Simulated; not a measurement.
# Te4Mo2 sheet: single point

Aim: for Te4Mo2 sheet, 2 runs in a chain (single point).

Method: DFT LDA, spin-orbit coupling, plane waves, PAW, and further levels as typed in the inputs.

### 1 The starting structure

Symmetry: P-3m1, No. 164, trigonal system. The conventional cell has a = 3.520 Å, b = 3.520 Å, c = 28.820 Å, α = 90.00°, β = 90.00°, γ = 120.00°. Te (site symmetry 3m) has 3 Mo at 2.72 Å as nearest neighbours. Mo (site symmetry 3m) has 6 Te at 2.72 Å as nearest neighbours.

As a file:

```
Te Mo
1.0
     3.52000    0.00000    0.00000
    -1.76000    3.04841    0.00000
     0.00000    0.00000   28.82000
Te Mo
4 2
Direct
  0.66667 0.33333 0.31228
  0.66667 0.33333 0.43789
  0.33333 0.66667 0.56211
  0.33333 0.66667 0.68772
  0.33333 0.66667 0.37509
  0.66667 0.33333 0.62491
```

### 2 Single point: Te4Mo2 sheet

Contents of input.yaml:

```yaml
crystal:
  lattice:
    - [3.52, 0.0, 0.0]
    - [-1.76, 3.0484094213, 0.0]
    - [0.0, 0.0, 28.82]
  atoms:
    - { symbol: Te, position: [0.6666666667, 0.3333333333, 0.3122831367] }
    - { symbol: Mo, position: [0.3333333333, 0.6666666667, 0.3750867453] }
    - { symbol: Te, position: [0.6666666667, 0.3333333333, 0.4378903539] }
    - { symbol: Te, position: [0.3333333333, 0.6666666667, 0.5621096461] }
    - { symbol: Mo, position: [0.6666666667, 0.3333333333, 0.6249132547] }
    - { symbol: Te, position: [0.3333333333, 0.6666666667, 0.6877168633] }
  periodic: [true, true, false]
scf:
  occupations: { method: gaussian, width: 0.01 }
  n_extra_bands: 8
output:
  eigenvalues: true
  eigenstates:
    kpoints: [[0.333333, 0.333333, 0.0], [0.0, 0.0, 0.0]]
    top_band: c4
    e_range: [-2, 2]
  write_density: true
  write_potential: true
  elf: true
  volumetric_format: npy
kpoints:
  mp_grid: { grid: [12, 12, 1] }
hamiltonian:
  xc: lda
  pseudopotentials: { kind: paw_fr }
magnetization:
  noncollinear: true
  spin_orbit: true
```

Started as:

```sh
$ dft run input.yaml --threads 4 --pin off --max-ram 12288MiB --backend cpu --events-out ev --progress --plain --runs-dir out
```

The log of the run:

```text
Warning: crystal.periodic: the lattice vector that does not repeat stood 0.000° off the slab's normal, 28.820 Å along it as the deck builds it. The run solves the slab on a vector along the normal, 45.440 Å long, with every atom where it was (on the deck's vector they left 18.00 Å outside them, and the widest stretch free of ions among them is 3.58 Å). A fractional position that the run reports is one of the run's cell, which starts as this one, and not of the deck's: it goes into a deck with that cell's vectors. The slab on that cell runs as it stands in a deck that lists each atom with its symbol and moment, types crystal.periodic and leaves out crystal.checkpoint, crystal.saddle_side, crystal.structure_sha256, crystal.space_group, crystal.setting, crystal.reduce_to_primitive, crystal.supercell, crystal.defects and each atom's wyckoff. Where those keys changed the vectors of the plane, lay the indices of each lattice_plane and lattice_line anew on these rows. Along the normal they count this vector already. An outside_sphere can name other atoms there (type this run's as sites). In the order of the run's atom list the slab is: crystal.lattice: [[3.52, 0.0, 0.0], [-1.76, 3.0484094213, 0.0], [0.0, -0.0, 45.44000000122401]]; position: [0.6666666667000001, 0.33333333330000003, 0.19806338026962084]; position: [0.3333333333, 0.6666666667, 0.23789612674416405]; position: [0.6666666667000001, 0.33333333330000003, 0.27772887321870726]; position: [0.3333333333, 0.6666666667, 0.35651408451068717]; position: [0.6666666667000001, 0.33333333330000003, 0.39634683098523044]; position: [0.3333333333, 0.6666666667, 0.4361795774597737];
Warning: RAYON_NUM_THREADS=4 ignored (pool sized by the plan → 4); use --threads N
crystal.periodic: the lattice vector that does not repeat stood 0.000° off the slab's normal, 28.820 Å along it as the deck builds it. The run solves the slab on a vector along the normal, 45.440 Å long, with every atom where it was (on the deck's vector they left 18.00 Å outside them, and the widest stretch free of ions among them is 3.58 Å). A fractional position that the run reports is one of the run's cell, which starts as this one, and not of the deck's: it goes into a deck with that cell's vectors. The slab on that cell runs as it stands in a deck that lists each atom with its symbol and moment, types crystal.periodic and leaves out crystal.checkpoint, crystal.saddle_side, crystal.structure_sha256, crystal.space_group, crystal.setting, crystal.reduce_to_primitive, crystal.supercell, crystal.defects and each atom's wyckoff. Where those keys changed the vectors of the plane, lay the indices of each lattice_plane and lattice_line anew on these rows. Along the normal they count this vector already. An outside_sphere can name other atoms there (type this run's as sites). In the order of the run's atom list the slab is: crystal.lattice: [[3.52, 0.0, 0.0], [-1.76, 3.0484094213, 0.0], [0.0, -0.0, 45.44000000122401]]; position: [0.6666666667000001, 0.33333333330000003, 0.19806338026962084]; position: [0.3333333333, 0.6666666667, 0.23789612674416405]; position: [0.6666666667000001, 0.33333333330000003, 0.27772887321870726]; position: [0.3333333333, 0.6666666667, 0.35651408451068717]; position: [0.6666666667000001, 0.33333333330000003, 0.39634683098523044]; position: [0.3333333333, 0.6666666667, 0.4361795774597737];
scf.n_extra_bands = 8 over 92 filled bands (N_el = 92.0): the run solves 100 bands
Engine: dft, x86_64-unknown-linux-gnu
Pseudopotentials: kind: paw_fr
Pseudopotential: Te, paw_fr, valence charge 16, recommended cutoff 420 eV (normal), Te.paw#standard-fr
Pseudopotential: Mo, paw_fr, valence charge 14, recommended cutoff 420 eV (normal), Mo.paw#standard-fr
Functional definition: SPW92
  exchange = slater_x
  correlation = pw_c
non-collinear run that drives no moment, with spin-orbit: no starting moment large enough to seed its density (crystal.atoms[].spin), no starting occupations that ask for one, no magnetisation constraint and no magnetic field, so the semilocal B_xc is pinned to zero
Crystal: 6 atoms, lattice volume = 487.589 Å³
Basis set: ecut = 420 eV, 9469 PW (Γ)
Bands: 100, of which v1, the nominal top of the filled ones, is band 92 counted from 1 (91 counted from 0)
Symmetry: 12 space group operations + 12 with time reversal
Magnetic group: BNS 164.86 (UNI 1316), of the structure as read, at distance tolerance 7.9e-5 Å
k-points: 19 of 144
Projection manifold: j_resolved (fully-relativistic pseudo-atomic orbitals)
Non-local potential: Te, projectors of the file, l = 0: 2, l = 1: 4, l = 2: 4, l = 3: 4
Non-local potential: Mo, projectors of the file, l = 0: 3, l = 1: 4, l = 2: 4, l = 3: 2
PAW form: soft (Blöchl's): semilocal exchange-correlation on the pseudo side does not see the compensation charge
PAW frozen core: Te, regenerated for the run's functional, and the local potential with it (the file was generated under x = pbe(κ = 0.804, μ = 0.2195149727645171), c = pbe(β = 0.06672455060314922))
PAW frozen core: Mo, regenerated for the run's functional, and the local potential with it (the file was generated under x = pbe(κ = 0.804, μ = 0.2195149727645171), c = pbe(β = 0.06672455060314922))
PAW one-centre angular grid: Te, 590 points (default); XC on 64 Gauss nodes
PAW one-centre angular grid: Mo, 590 points (default); XC on 64 Gauss nodes
Initial density: superposition of atomic densities (neutral atoms: chi_scale 0, normalization atom)
Initial wavefunctions: pseudopotential atomic-orbital guess
Functional: x = slater, c = lda
SCF iter   1: F=—  HF=-37010.270659 eV  |F-HF|=—  |Δ(HF+E_count)|=         —  Δρ=2.88e-2  dr2=5.49e0  dr2_m=0.00e0 (ungated)  ethr=3.10e-3  |M|=0.00e0 ∫|m|=0.00e0 μB  |m|>n=0.0e0 m-floor=0.0e0 τ_xc=0.0e0  β_m=0.30  ⟨swp⟩=10.7  Hψ=6472  notcnv=0
preconditioner: auto → Resta (q_TF=auto, 2.066 Å⁻¹)  ε∞=3.4  [insulator: Δε(μ)=1.055 eV  Ē_g=6.545 eV  σ=0.010 eV  W_gap=1.00  n_scr=46 (ndim 8)  ℏωp=10.1 eV  f_vac=0.672  D(μ)=0.00/eV (n_scr^D=0)  ε∞_Penn≈3.4  vacuum switching on, ρ_ref=3.1e-3 e/Å³]
spin=Noncollinear: Resta preconditioning applied to the charge; magnetization (m_x, m_y, m_z) channels mix plain (no charge-response kernel on spin).
SCF iter   2: F=—  HF=-37009.160596 eV  |F-HF|=—  |Δ(HF+E_count)|=    1.11e0  Δρ=1.26e-2  dr2=1.79e0  dr2_m=0.00e0 (ungated)  ethr=3.10e-3  |M|=0.00e0 ∫|m|=0.00e0 μB  |m|>n=0.0e0 m-floor=0.0e0 τ_xc=0.0e0  β_m=0.35  ⟨swp⟩=3.2  Hψ=1803  notcnv=0  defer=58
SCF iter   3: F=—  HF=-37008.837264 eV  |F-HF|=—  |Δ(HF+E_count)|=   3.23e-1  Δρ=8.99e-3  dr2=4.67e-1  dr2_m=0.00e0 (ungated)  ethr=1.95e-3  |M|=0.00e0 ∫|m|=0.00e0 μB  |m|>n=0.0e0 m-floor=0.0e0 τ_xc=0.0e0  β_m=0.54  ⟨swp⟩=3.0  Hψ=1459  notcnv=0  defer=58
SCF iter   4: F=—  HF=-37008.687507 eV  |F-HF|=—  |Δ(HF+E_count)|=   1.50e-1  Δρ=2.17e-3  dr2=3.09e-2  dr2_m=0.00e0 (ungated)  ethr=5.07e-4  |M|=0.00e0 ∫|m|=0.00e0 μB  |m|>n=0.0e0 m-floor=0.0e0 τ_xc=0.0e0  β_m=0.70  ⟨swp⟩=3.2  Hψ=1890  notcnv=0  defer=58
SCF iter   5: F=—  HF=-37008.682534 eV  |F-HF|=—  |Δ(HF+E_count)|=   4.97e-3  Δρ=7.98e-4  dr2=9.13e-3  dr2_m=0.00e0 (ungated)  ethr=3.36e-5  |M|=0.00e0 ∫|m|=0.00e0 μB  |m|>n=0.0e0 m-floor=0.0e0 τ_xc=0.0e0  β_m=0.70  ⟨swp⟩=4.9  Hψ=2331  notcnv=0  defer=58
SCF iter   6: F=—  HF=-37008.681977 eV  |F-HF|=—  |Δ(HF+E_count)|=   5.56e-4  Δρ=3.23e-4  dr2=4.35e-3  dr2_m=0.00e0 (ungated)  ethr=9.93e-6  |M|=0.00e0 ∫|m|=0.00e0 μB  |m|>n=0.0e0 m-floor=0.0e0 τ_xc=0.0e0  β_m=0.59  ⟨swp⟩=4.1  Hψ=1464  notcnv=0  defer=56
SCF iter   7: F=—  HF=-37008.681675 eV  |F-HF|=—  |Δ(HF+E_count)|=   3.02e-4  Δρ=1.23e-4  dr2=2.01e-4  dr2_m=0.00e0 (ungated)  ethr=4.73e-6  |M|=0.00e0 ∫|m|=0.00e0 μB  |m|>n=0.0e0 m-floor=0.0e0 τ_xc=0.0e0  β_m=0.68  ⟨swp⟩=3.2  Hψ=1488  notcnv=0  defer=56
SCF iter   8: F=—  HF=-37008.681673 eV  |F-HF|=—  |Δ(HF+E_count)|=   2.16e-6  Δρ=3.14e-5  dr2=5.24e-5  dr2_m=0.00e0 (ungated)  ethr=2.18e-7  |M|=0.00e0 ∫|m|=0.00e0 μB  |m|>n=0.0e0 m-floor=0.0e0 τ_xc=0.0e0  β_m=0.79  ⟨swp⟩=3.8  Hψ=1718  notcnv=0  defer=56
SCF iter   9: F=—  HF=-37008.681780 eV  |F-HF|=—  |Δ(HF+E_count)|=   1.07e-4  Δρ=1.63e-5  dr2=4.05e-6  dr2_m=0.00e0 (ungated)  ethr=5.70e-8  |M|=0.00e0 ∫|m|=0.00e0 μB  |m|>n=0.0e0 m-floor=0.0e0 τ_xc=0.0e0  β_m=0.86  ⟨swp⟩=3.0  Hψ=1461  notcnv=0  defer=56
SCF iter  10: F=—  HF=-37008.681780 eV  |F-HF|=—  |Δ(HF+E_count)|=   6.75e-7  Δρ=3.55e-6  dr2=2.03e-7  dr2_m=0.00e0 (ungated)  ethr=4.40e-9  |M|=0.00e0 ∫|m|=0.00e0 μB  |m|>n=0.0e0 m-floor=0.0e0 τ_xc=0.0e0  β_m=0.87  ⟨swp⟩=3.2  Hψ=1694  notcnv=0  defer=56
SCF iter  11: F=-37008.681780 eV  HF=-37008.681780 eV  |F-HF|=3.17e-9  |Δ(HF+E_count)|=   1.03e-7  Δρ=7.12e-7  dr2=8.99e-9  dr2_m=0.00e0 (ungated)  ethr=1.09e-10  |M|=0.00e0 ∫|m|=0.00e0 μB  |m|>n=0.0e0 m-floor=0.0e0 τ_xc=0.0e0  ⟨swp⟩=13.8  Hψ=4079  notcnv=0
SCF 1 converged in 11 iterations: F = -37008.681780 eV  dr2 = 8.99e-9
NSCF: frozen V_eff on 2 k-points
WARN: The output density's exchange-correlation potential varies sharply where the density is thin. Do not read a vacuum level from v_tot or v_xc, or from such a field of the output density. On a cell that repeats whose density bears no net charge and no dipole along the vacuum's axis use v_es (v_loc + v_h of the components); under efield.dipole_correction with no amplitude use v_es + v_field, which holds any external_charges[].barrier, or the levels of the report's work_function block, which leave it out; under a non-zero efield.amplitude the vacuum is tilted and has no level; on a cell that repeats and bears such a dipole with no correction it is tilted too, and efield.dipole_correction with no amplitude gives each side of its ramp a level where efield: is served; in a cell that repeats whose density bears a net charge (total_charge, or a fill off its count) it is curved and has none; of a slab under crystal.periodic whose density bears no net charge use v_es, which has a level on each side, short of where the two are joined; of another it falls or rises all the way out and has none; of a slab beside external_charges read slab_vacuum_level instead, which it has where they leave it neutral. The grid or the basis barely resolves most such structure, and the values can differ between equally converged runs; as a rule a tighter scf.convergence.dr2_threshold does not remove it. Where the density itself ripples (under the LDA too) a higher basis.ecutwfc lessens it. The files hold the spikes' plane waves up to the density's cutoff. Files: v_tot_of_output_density and the like, and their columns of v_z.tsv (output.write_potential); v_xc_of_output_density and the like, and their columns of v_comp_z.tsv (output.write_potential_components). Measured: with its Gaussian average of σ = 0.25 Å subtracted twice, the exchange-correlation potential is over 0.1 eV at 260 of the grid points where the equally averaged density (valence and model cores) is under 1e-3 e/Å³, and 0.411 eV at the most among them, at an averaged density of 4.2e-5 e/Å³. The input density's (outcome.potential() and, of a run that writes arrays, v_tot and v_xc) is over 0.1 eV, so measured, at 262 points of its own thin density, 0.415 eV at the most. See output.write_potential in the manual, Limitations
SCF converged after 11 iterations
Magnetization: |M| = 0.0000 μB,  M = (+0.0000, +0.0000, +0.0000) μB
Absolute magnetization: 0.0000 μB (∫|m|)
  site 0: m = (+0.0000, +0.0000, +0.0000) μB, |m| = 0.0000 μB  (R = 1.12 Å)
  site 1: m = (+0.0000, +0.0000, +0.0000) μB, |m| = 0.0000 μB  (R = 1.12 Å)
  site 2: m = (+0.0000, +0.0000, +0.0000) μB, |m| = 0.0000 μB  (R = 1.12 Å)
  site 3: m = (+0.0000, +0.0000, +0.0000) μB, |m| = 0.0000 μB  (R = 1.12 Å)
  site 4: m = (+0.0000, +0.0000, +0.0000) μB, |m| = 0.0000 μB  (R = 1.12 Å)
  site 5: m = (+0.0000, +0.0000, +0.0000) μB, |m| = 0.0000 μB  (R = 1.12 Å)
Free energy (F): -37008.681780 eV
Harris-Foulkes:  -37008.681780 eV  (|F-HF|=3.17e-9)
Internal energy: -37008.681780 eV  (E = F + TS)
E sigma→0 (E₀):  -37008.681780 eV
Fermi energy:    -4.499157 eV
--- Per-component energies (eV) ---
  E_band       = -2736.328913
  E_kinetic    = 1614.293694
  E_local      = -494804.038020  (includes V_loc(G=0)·N_el)
  E_nonlocal   = -919.424155
  E_hartree    = 247039.929682
  E_xc         = -861.717508
  E_vxc        = -878.479274  (∫ρ·V_xc dr)
  E_paw        = -24234.467825  (= ΣΔE_a)
  E_vpaw       = -1828.547731  (= ΣTr[D̂ρ^β])
  E_aug_tail   = -0.000662  (compensation charges beyond the density's cutoff)
  E_ewald      = 235153.051143
  E_core_change = 3.691871  (= ΣΔE_core)
  E_smearing   = -0.000000  (= −TS)
  E_closure    = -0.000000  (closes the sum)
  Σ components = -37008.681780   (vs F -37008.681780, Δ=0.00e0)
--- Band table (eV; the first three rows and the last of 19) ---
  k-point 0: bands = ["-65.6032", "-65.6032", "-65.6032", "-65.6032", "-42.3101", "-42.3101", "-42.3100", "-42.3100", "-42.3026", "-42.3026", "-42.3026", "-42.3026", "-42.2618", "-42.2618", "-42.2613", "-42.2613", "-42.2482", "-42.2482", "-42.2481", "-42.2481", "-41.4965", "-41.4965", "-41.4965", "-41.4965", "-40.8443", "-40.8443", "-40.8442", "-40.8442", "-40.8308", "-40.8308", "-40.8308", "-40.8308", "-40.8078", "-40.8078", "-40.8073", "-40.8073", "-40.7920", "-40.7920", "-40.7919", "-40.7919", "-40.7768", "-40.7768", "-40.7761", "-40.7761", "-40.7605", "-40.7605", "-40.7604", "-40.7604", "-38.9871", "-38.9871", "-38.9871", "-38.9871", "-38.8789", "-38.8789", "-38.8789", "-38.8789", "-17.8610", "-17.8610", "-17.7454", "-17.7454", "-16.9533", "-16.9533", "-16.7789", "-16.7789", "-10.4341", "-10.4341", "-9.9021", "-9.9021", "-7.5305", "-7.5305", "-6.8887", "-6.8887", "-6.7184", "-6.7184", "-6.7066", "-6.7066", "-6.7025", "-6.7025", "-6.3371", "-6.3371", "-6.1520", "-6.1520", "-6.1000", "-6.1000", "-5.8240", "-5.8240", "-5.8136", "-5.8136", "-5.6881", "-5.6881", "-5.1381", "-5.1381", "-2.3561", "-2.3561", "-2.3080", "-2.3080", "-2.0622", "-2.0622", "-1.9644", "-1.9644"]
  k-point 1: bands = ["-65.6025", "-65.6025", "-65.6025", "-65.6025", "-42.3096", "-42.3096", "-42.3096", "-42.3096", "-42.3023", "-42.3023", "-42.3023", "-42.3023", "-42.2615", "-42.2615", "-42.2609", "-42.2609", "-42.2485", "-42.2485", "-42.2481", "-42.2481", "-41.5007", "-41.5007", "-41.5006", "-41.5006", "-40.8455", "-40.8455", "-40.8428", "-40.8428", "-40.8325", "-40.8325", "-40.8298", "-40.8298", "-40.8066", "-40.8066", "-40.8062", "-40.8062", "-40.7915", "-40.7915", "-40.7913", "-40.7913", "-40.7776", "-40.7776", "-40.7734", "-40.7734", "-40.7614", "-40.7614", "-40.7576", "-40.7576", "-38.9867", "-38.9867", "-38.9867", "-38.9867", "-38.8850", "-38.8850", "-38.8850", "-38.8850", "-17.7641", "-17.7641", "-17.6490", "-17.6490", "-16.8840", "-16.8840", "-16.7131", "-16.7131", "-10.3278", "-10.3278", "-9.7978", "-9.7978", "-7.6121", "-7.6121", "-7.0500", "-7.0500", "-6.9282", "-6.9282", "-6.7545", "-6.7545", "-6.6405", "-6.6405", "-6.5671", "-6.5671", "-6.1958", "-6.1958", "-6.1501", "-6.1501", "-5.8847", "-5.8847", "-5.7961", "-5.7961", "-5.6411", "-5.6411", "-5.1556", "-5.1556", "-2.5424", "-2.5424", "-2.5104", "-2.5104", "-2.4057", "-2.4057", "-2.3465", "-2.3465"]
  k-point 2: bands = ["-65.6009", "-65.6009", "-65.6009", "-65.6009", "-42.3085", "-42.3085", "-42.3084", "-42.3084", "-42.3016", "-42.3016", "-42.3016", "-42.3016", "-42.2607", "-42.2607", "-42.2599", "-42.2599", "-42.2489", "-42.2489", "-42.2483", "-42.2483", "-41.5122", "-41.5122", "-41.5120", "-41.5120", "-40.8459", "-40.8459", "-40.8414", "-40.8414", "-40.8332", "-40.8332", "-40.8289", "-40.8289", "-40.8050", "-40.8050", "-40.8045", "-40.8045", "-40.7900", "-40.7900", "-40.7889", "-40.7889", "-40.7774", "-40.7774", "-40.7691", "-40.7691", "-40.7600", "-40.7600", "-40.7530", "-40.7530", "-38.9863", "-38.9863", "-38.9863", "-38.9863", "-38.9008", "-38.9008", "-38.9008", "-38.9008", "-17.4821", "-17.4821", "-17.3690", "-17.3690", "-16.6829", "-16.6829", "-16.5224", "-16.5224", "-10.0329", "-10.0329", "-9.5142", "-9.5142", "-7.8636", "-7.8636", "-7.5877", "-7.5877", "-7.4909", "-7.4909", "-7.2325", "-7.2325", "-6.4865", "-6.4865", "-6.4666", "-6.4666", "-6.4251", "-6.4251", "-6.4017", "-6.4017", "-6.0529", "-6.0529", "-5.8377", "-5.8377", "-5.6722", "-5.6722", "-5.3699", "-5.3699", "-3.2017", "-3.2017", "-3.0872", "-3.0872", "-2.9431", "-2.9431", "-2.8068", "-2.8068"]
  k-point 18: bands = ["-65.5928", "-65.5928", "-65.5928", "-65.5928", "-42.3091", "-42.3091", "-42.3030", "-42.3030", "-42.2951", "-42.2951", "-42.2944", "-42.2944", "-42.2621", "-42.2621", "-42.2583", "-42.2583", "-42.2470", "-42.2470", "-42.2443", "-42.2443", "-41.5725", "-41.5725", "-41.5589", "-41.5589", "-40.8341", "-40.8341", "-40.8327", "-40.8327", "-40.8281", "-40.8281", "-40.8269", "-40.8269", "-40.8150", "-40.8150", "-40.7961", "-40.7961", "-40.7946", "-40.7946", "-40.7787", "-40.7787", "-40.7681", "-40.7681", "-40.7645", "-40.7645", "-40.7441", "-40.7441", "-40.7305", "-40.7305", "-39.0004", "-39.0004", "-38.9841", "-38.9841", "-38.9690", "-38.9690", "-38.9632", "-38.9632", "-15.4935", "-15.4935", "-15.4573", "-15.4573", "-15.2847", "-15.2847", "-15.2816", "-15.2816", "-9.8495", "-9.8495", "-9.7181", "-9.7181", "-9.4998", "-9.4998", "-9.3475", "-9.3475", "-9.1209", "-9.1209", "-8.7809", "-8.7809", "-8.5316", "-8.5316", "-8.1169", "-8.1169", "-7.8500", "-7.8500", "-7.7719", "-7.7719", "-6.8728", "-6.8728", "-6.8320", "-6.8320", "-5.2281", "-5.2281", "-4.9902", "-4.9902", "-3.9830", "-3.9830", "-3.9475", "-3.9475", "-3.4775", "-3.4775", "-3.0641", "-3.0641"]
```

It took 2.2 min on 4 threads of Intel Xeon Platinum 8259CL at 2.50GHz (Skylake/Cascade Lake), shared host; peak memory 3.8 GiB.

Density in a lattice plane of the grid's cell (edges 3.52 and 45.44 Å, at 0.333 of the third edge), which holds Te and Mo.

Values in e/Å³, 12 rows by 6 columns:
```
0.00 0.00 0.00 0.00 0.00 0.00
0.00 0.00 0.00 0.00 0.00 0.00
0.00 0.00 0.00 0.00 0.00 0.00
0.00 0.00 0.00 0.00 0.00 0.00
0.00 0.00 0.00 0.00 0.00 0.00
0.00 0.00 0.00 0.00 0.00 0.00
0.30 0.29 0.30 0.48 0.90 0.48
0.11 0.15 0.11 0.05 0.03 0.05
0.28 0.31 0.28 0.30 0.32 0.30
0.04 0.02 0.04 0.12 0.18 0.12
0.00 0.00 0.00 0.00 0.00 0.00
0.00 0.00 0.00 0.00 0.00 0.00
```
Columns run along the first of these edges and rows up along the second, over one cell in 6 and 12 even steps from the bottom left corner. Atoms in the plane (fractional): Te at (0.67, 0.20), Te at (0.67, 0.28), Mo at (0.67, 0.40).

ELF in the same plane.

Ten even steps from ' ' (0.00) to '@' (0.73):
```
            
            
            
            
            
            
            
            
            
            
%%%%%%::  ::
::==::@@++@@
######==..==
**  **@@@@@@
--..--******
##--##--  --
..  ..**%%**
            
            
            
```
Columns run along the first of these edges and rows up along the second, over one cell in 6 and 20 even steps from the bottom left corner. Atoms in the plane (fractional): Te at (0.67, 0.20), Te at (0.67, 0.28), Mo at (0.67, 0.40).

Both are smooth fields of the valence electrons: close to the nuclei they are not physical.

Maxima of ELF outside the ion cores: 0.86 beside Te, off the lines to its neighbours, 1.5 Å from Te; 0.64 on the Te–Mo line, 1.2 Å from Te.

(Part 1 of 2 ends here.)
